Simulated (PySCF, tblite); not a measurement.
# C4H12B2O3S: geometry, infrared bands and NMR shifts, part 2 of 2

tblite 0.8.0 and PySCF 2.14.0. Atoms count from 0. The steps go on from the part before.

**3. Harmonic vibrations with GFN2-xTB**

The job: settings as JSON, then the geometry in Å.

```
{"job": {"kind": "ir", "xc": "GFN2-xTB", "basis": "xTB"}, "charge": 0, "multiplicity": 1}
C      0.485881     2.435851    -0.922639
B      0.338080     0.939952    -0.443196
C      1.337190    -0.198487    -0.838338
B      2.117490    -0.830765     0.404692
O      3.478198    -0.878485     0.480741
O      1.430734    -1.339694     1.455336
C     -0.914508     0.501751     0.405798
S     -2.155225    -0.329967    -0.714163
C     -3.058303    -1.194895     0.653605
O     -1.457267    -1.390909    -1.445841
H     -0.268909     2.643772    -1.681622
H      1.452659     2.667086    -1.362132
H      0.305271     3.146452    -0.117750
H      0.718486    -1.008154    -1.239407
H      2.044777     0.096858    -1.614281
H      3.957420    -0.517223    -0.262231
H      1.999002    -1.710452     2.131835
H     -1.485712     1.304142     0.868263
H     -0.638602    -0.238322     1.151764
H     -3.456830    -0.449655     1.332084
H     -3.867042    -1.766011     0.209168
H     -2.373199    -1.863461     1.162102
```

The program printed:

```text
mode    cm-1     km/mol
  1      22.0      2.03
  2      27.6      0.47
  3      32.2      3.28
  4      52.3      3.88
  5      61.6      1.06
  6     122.4      9.29
  7     147.1      0.64
  8     161.5      0.98
  9     213.6      0.70
 10     262.1      0.96
 11     300.2      2.78
 12     317.4      4.93
 13     358.8      9.80
 14     367.7      2.80
 15     410.8     20.54
 16     424.9      8.61
 17     510.0      4.68
 18     544.8     72.90
 19     614.9    225.89
 20     628.4     60.39
 21     661.4     63.16
 22     699.6     34.53
 23     748.1      9.47
 24     792.1     11.32
 25     824.8     30.59
 26     839.5     25.81
 27     868.0     49.38
 28     879.0     28.43
 29     891.4     38.04
 30     949.4    246.69
 31     960.6    104.99
 32     992.9    112.52
 33    1021.0     12.84
 34    1111.9     52.92
 35    1117.9    177.27
 36    1141.7     66.66
 37    1183.0    384.40
 38    1205.6    358.51
 39    1239.2    503.15
 40    1281.1     11.64
 41    1289.0    254.19
 42    1385.3     28.34
 43    1428.0      9.64
 44    1440.0      1.70
 45    1455.4      3.97
 46    1457.6      6.19
 47    1487.1      1.80
 48    1497.8      0.61
 49    2936.2      3.80
 50    2981.3     66.74
 51    2999.0     25.25
 52    3009.0     19.78
 53    3019.8     42.80
 54    3034.6      4.46
 55    3041.6     41.95
 56    3053.1      2.43
 57    3064.0      8.20
 58    3074.8     12.90
 59    3610.5     13.87
 60    3660.2     13.39
```

The strongest bands and the atoms that carry them (share of the mass-weighted mode):

```
cm⁻¹  km/mol                                atoms
 615   225.9           H16 67 %, B3 12 %, O5 11 %
 949   246.7          H15 70 %, O4 12 %, H16 11 %
 993   112.5                   H13 54 %, H14 18 %
1118   177.3  O9 23 %, B1 16 %, H13 13 %, S7 12 %
1183   384.4                              B1 54 %
1206   358.5           B1 33 %, B3 21 %, H14 13 %
1239   503.1           B3 49 %, H16 10 %, C2 10 %
1289   254.2           B3 58 %, H14 15 %, O5 13 %
```

**4. Shielding tensors: PBE0/pcSseg-1**

Settings changed since step 3:

```diff
@@ -1,2 +1,2 @@
-{"job": {"kind": "ir", "xc": "GFN2-xTB", "basis": "xTB"}, "charge": 0, "multiplicity": 1}
+{"job": {"kind": "nmr", "xc": "PBE0", "basis": "pcSseg-1"}, "charge": 0, "multiplicity": 1}
 C      0.485881     2.435851    -0.922639
```

With the program's defaults for keys left out, this is: GIAO PBE0/pcSseg-1 NMR shielding, non-relativistic, gas phase.

The program printed:

```text
coarse grid: 18840 points
cycle   1  E = -832.2078723406  dE =  1.438e+00  |g| = 1.252e+00  |ddm| = 4.198e+00
cycle   2  E = -831.4425133683  dE =  7.654e-01  |g| = 2.311e+00  |ddm| = 3.767e+00
cycle   3  E = -832.4559820640  dE = -1.013e+00  |g| = 5.051e-01  |ddm| = 3.241e+00
cycle   4  E = -832.5089094307  dE = -5.293e-02  |g| = 8.622e-02  |ddm| = 5.361e-01
cycle   5  E = -832.5100155829  dE = -1.106e-03  |g| = 3.362e-02  |ddm| = 9.067e-02
cycle   6  E = -832.5102512020  dE = -2.356e-04  |g| = 7.883e-03  |ddm| = 3.093e-02
cycle   7  E = -832.5102652245  dE = -1.402e-05  |g| = 1.780e-03  |ddm| = 8.869e-03
cycle   8  E = -832.5102659614  dE = -7.369e-07  |g| = 5.487e-04  |ddm| = 2.824e-03
final grid: 177088 points
cycle   9  E = -832.5970843945  dE = -4.847e-05  |g| = 1.265e-02  |ddm| = 3.204e-02
cycle  10  E = -832.5970374429  dE =  4.695e-05  |g| = 1.953e-02  |ddm| = 2.793e-02
cycle  11  E = -832.5971178173  dE = -8.037e-05  |g| = 3.421e-03  |ddm| = 2.028e-02
cycle  12  E = -832.5971200852  dE = -2.268e-06  |g| = 3.410e-04  |ddm| = 3.308e-03
cycle  13  E = -832.5971201039  dE = -1.865e-08  |g| = 1.636e-04  |ddm| = 4.045e-04
cycle  14  E = -832.5971201087  dE = -4.792e-09  |g| = 3.783e-05  |ddm| = 1.421e-04
cycle  15  E = -832.5971201090  dE = -3.315e-10  |g| = 1.138e-05  |ddm| = 5.213e-05
converged SCF energy = -832.5971201090

GIAO shielding tensors (ppm)
atom      isotropic    diamagn.    paramagn.     s11        s22        s33       span
  0 C      170.548     252.907     -82.359    153.326    170.237    188.080     34.755
  1 B       17.383     190.197    -172.814    -50.702    -16.820    119.671    170.373
  2 C      152.327     261.380    -109.053    116.496    163.102    177.383     60.887
  3 B       71.939     193.143    -121.204     54.238     70.042     91.536     37.299
  4 O      198.498     383.246    -184.748     84.464    239.947    271.084    186.620
  5 O      220.037     390.103    -170.066    130.462    255.502    274.148    143.686
  6 C      128.040     262.786    -134.746     92.952    124.767    166.402     73.450
  7 S      189.851    1054.606    -864.755     42.208     92.196    435.149    392.941
  8 C      135.201     254.893    -119.692    105.776    116.087    183.740     77.964
  9 O      255.602     401.450    -145.848     -2.565    303.644    465.727    468.293
 10 H       30.788      30.533       0.255     27.268     29.299     35.799      8.531
 11 H       30.578      31.354      -0.776     26.457     29.804     35.473      9.017
 12 H       30.724      31.116      -0.392     26.787     29.376     36.008      9.221
 13 H       29.036      34.355      -5.319     24.886     27.090     35.132     10.246
 14 H       30.605      34.863      -4.258     27.809     29.977     34.028      6.219
 15 H       27.535      31.363      -3.828     21.696     24.677     36.233     14.536
 16 H       27.736      29.888      -2.152     21.482     23.399     38.328     16.846
 17 H       29.675      35.758      -6.083     26.562     29.074     33.389      6.827
 18 H       27.666      36.852      -9.185     23.648     27.970     31.381      7.733
 19 H       29.724      30.731      -1.007     26.263     27.657     35.252      8.989
 20 H       28.956      28.420       0.537     25.768     26.653     34.449      8.681
 21 H       29.076      32.038      -2.962     26.227     28.887     32.113      5.886
```

Wall time 2.1 min (1 thread of Arm Neoverse N1, shared host); peak memory 1.1 GiB.

Shifts follow as δ = σ(reference) − σ, with reference shieldings (ppm) from runs at the same level and on the same kind of geometry: 1H TMS 31.72, 13C TMS 186.9, 17O H2O 336.1, 11B BF3·OEt2 100.1, 33S CS2 504. The references are single molecules in the gas phase, so shifts against H2O, NH3, PH3, H3PO4 or CFCl3 are not on the usual liquid scales and can be off by tens of ppm. Atoms listed in one row are averaged.

```
        atoms                               environment  σ (ppm)  δ (ppm)  δ scaled to CDCl3
           C6                 sp3 CH2 bonded to B and S    128.0     58.9               51.1
           C8                 methyl carbon bonded to S    135.2     51.7               44.2
           C2                     sp3 CH2 bonded to 2 B    152.3     34.6               31.9
           C0                 methyl carbon bonded to B    170.5     16.4               14.1
     H15, H16         hydrogen on an oxygen bonded to B    27.64     4.08                  –
          H18  hydrogen on an sp3 CH2 bonded to B and S    27.67     4.05               3.92
          H13      hydrogen on an sp3 CH2 bonded to 2 B    29.04     2.68               2.63
H19, H20, H21   hydrogen on a methyl carbon bonded to S    29.25     2.46               2.43
          H17  hydrogen on an sp3 CH2 bonded to B and S    29.68     2.04               2.03
          H14      hydrogen on an sp3 CH2 bonded to 2 B    30.60     1.11               1.15
H10, H11, H12   hydrogen on a methyl carbon bonded to B    30.70     1.02               1.07
           B1                       boron bonded to 3 C     17.4     82.7                  –
           B3                    boron bonded to C, 2 O     71.9     28.1                  –
       O4, O5                     oxygen bonded to B, H    209.3    126.8                  –
           O9                                S=O oxygen    255.6     80.5                  –
           S7                          sulfoxide sulfur      190      314                  –
```

The scaled column applies a straight-line fit of computed shieldings to shifts measured in CDCl3, with any fitted terms for Cl, Br or S neighbours (root-mean-square error 0.16 ppm for H, 1.9 ppm for C).

Charges from the same density, by scheme (e):

```
 atoms  Mulliken    IAO  Hirshfeld  ESP fit
    C0     -0.50  -0.58      -0.20    -0.65
    B1      0.50   0.34       0.19     0.64
    C2     -0.67  -0.58      -0.23    -0.52
    B3      0.56   0.52       0.26     0.68
O4, O5     -0.42  -0.56      -0.26    -0.69
    C6     -0.61  -0.55      -0.16    -0.61
    S7      0.57   1.09       0.35     0.31
    C8     -0.39  -0.57      -0.13    -0.52
    O9     -0.62  -0.90      -0.34    -0.41
```

Mayer bond orders: C0–B1 1.09, B1–C2 1.04, C2–B3 0.93, B3–O4 1.24, B3–O5 1.20, B1–C6 0.91, C6–S7 0.88, S7–C8 0.90, S7–O9 1.50.

Orbitals, density, ELF and potential are computed afterwards from the orbital file.

Frontier orbitals at PBE0/pcSseg-1, with the share of their density that lies nearest to each atom:

```
orbital  energy (eV)                                  lies on
   HOMO        -6.53  O9 50 %; S7 28 %; C6, C8 about 6 % each
   LUMO        -0.78                         B1 48 %; S7 10 %
```

ELF in a plane through or near 8 of the atoms.

Ten even steps from '0' (0.00) to '9' (1.00):
```
0000000000000000000000000000
0000000000000000000000000000
0000000000000000000000000000
0000000000038850000000000000
0000000388479980000000000000
0000001999938840000100000000
0000000799847510014410000000
0000000011386343245510000000
0000000000246197764410000000
0000000012597575876755310000
0000000004776114325763751000
0000278424783002004835761000
0000489872722000019996220000
0000037587177630019995000000
0000016873157750002541000000
0000003530012210000000000000
0000000000000000000000000000
0000000000000000000000000000
0000000000000000000000000000
0000000000000000000000000000
```
The map spans 13.5 Å across and 11.3 Å up, centred on the molecule. Atoms in the plane (x, y in Å): B1 (-0.6, 0.9), B3 (-1.8, -1.5), O4 (-3.1, -1.9), C8 (3.3, -0.5), H10 (-0.6, 3.1), H11 (-2.2, 2.5), H15 (-3.7, -1.4), H21 (2.9, -1.5).

On the surface of density 0.002 e/bohr³ the electrostatic potential runs from -2.04 V near O9 to 2.14 V near H15.

**5. Summary of results**

What follows sums up all 2 parts.

| quantity | value |
| --- | --- |
| strongest single infrared mode (GFN2-xTB) | 1239 cm⁻¹, 503 km/mol |
| zero-point energy (GFN2-xTB) | 105.7 kcal/mol |
| 13C shifts against TMS (PBE0/pcSseg-1) | 58.9, 51.7, 34.6, 16.4 ppm |
| 1H shifts against TMS (PBE0/pcSseg-1, means over atoms taken as alike) | 4.08, 4.05, 2.68, 2.46, 2.04, 1.11, 1.02 ppm |
| 11B shifts against BF3·OEt2 (PBE0/pcSseg-1) | 82.7, 28.1 ppm |
| 17O shifts against H2O (PBE0/pcSseg-1, means over atoms taken as alike) | 126.8, 80.5 ppm |
| 33S shifts against CS2 (PBE0/pcSseg-1) | 314 ppm |
| surface potential, least and greatest | -2.04 V and 2.14 V |

The optimisation took 289 steps and gained 1.858 eV; among the close pairs (by a distance rule), B3–O5 changed most, from 1.475 to 1.354 Å. All 60 modes are real, so the xTB geometry is a minimum. The strongest single mode, at 1239 cm⁻¹, has its largest shares on B3, H16 and C2 (the list is cut at 3 atoms). Unscaled tight-binding wavenumbers are off by several per cent, some by more. Its intensities can rank the bands wrongly. At PBE0/pcSseg-1: The largest span, 468 ppm, is at O9, where the paramagnetic term is -146 ppm. At PBE0/pcSseg-1, counted by nearest atom on the grid, the HOMO lies on O9 50 %; S7 28 %, the LUMO on B1 48 %; S7 10 %.
